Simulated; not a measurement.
# ReRh3: the cost of one run

Method: DFT PBE, scalar-relativistic, plane waves, PAW.

**1. Starting point**

It takes space group P4/mmm (No. 123, tetragonal). Conventional cell: a = 3.806 Å, b = 3.806 Å, c = 3.767 Å, α = 90.00°, β = 90.00°, γ = 90.00°. Around Re (site symmetry 4/mmm) lie 12 Rh at 2.68 to 2.69 Å. Around Rh (site symmetry mmm) lie 4 Re at 2.68 Å and 8 Rh at 2.68 to 2.69 Å. Rh (site symmetry 4/mmm) is surrounded by 8 Rh at 2.68 Å and 4 Re at 2.69 Å.

As a file:

```
CELL_PARAMETERS angstrom
3.80589 0.00000 0.00000
0.00000 3.80589 0.00000
0.00000 0.00000 3.76677
ATOMIC_POSITIONS crystal
Re 0.00000 0.00000 0.00000
Rh 0.00000 0.50000 0.50000
Rh 0.50000 0.00000 0.50000
Rh 0.50000 0.50000 0.00000
```

This is candidate A: Cu3Pd type (P4/mmm, No. 123).

(A quick probe on a coarse mesh, which set the mesh and smearing, is not shown.)

**3. Coarse relaxation (candidate A)**

input.yaml reads:

```yaml
crystal:
  lattice:
    - [3.805893171, 0.0, 0.0]
    - [0.0, 3.805893171, 0.0]
    - [0.0, 0.0, 3.7667739012]
  atoms:
    - { symbol: Re, position: [0.0, 0.0, 0.0] }
    - { symbol: Rh, position: [0.0, 0.5, 0.5] }
    - { symbol: Rh, position: [0.5, 0.0, 0.5] }
    - { symbol: Rh, position: [0.5, 0.5, 0.0] }
basis:
  ecutwfc: 420
kpoints:
  mp_grid: { grid: [4, 4, 4] }
hamiltonian:
  xc: pbe
scf:
  occupations: { method: gaussian, width: 0.1 }
  lower_state_search: "off"
output:
  forces: true
  stress: true
  eigenvalues: true
relax:
  adjacent_minimum: "off"
  f_tol: 0.04
  max_steps: 70
  cell: { stress_tol: 0.4 }
```

Command:

```
$ dft run input.yaml --threads 1 --pin off --max-ram 2560MiB --backend cpu --events-out ev --progress --plain --runs-dir out
```

Q: Estimate wall time and peak memory on 1 thread of Arm Neoverse N1, shared host.

About 16 s, with a peak of 0.34 GiB.
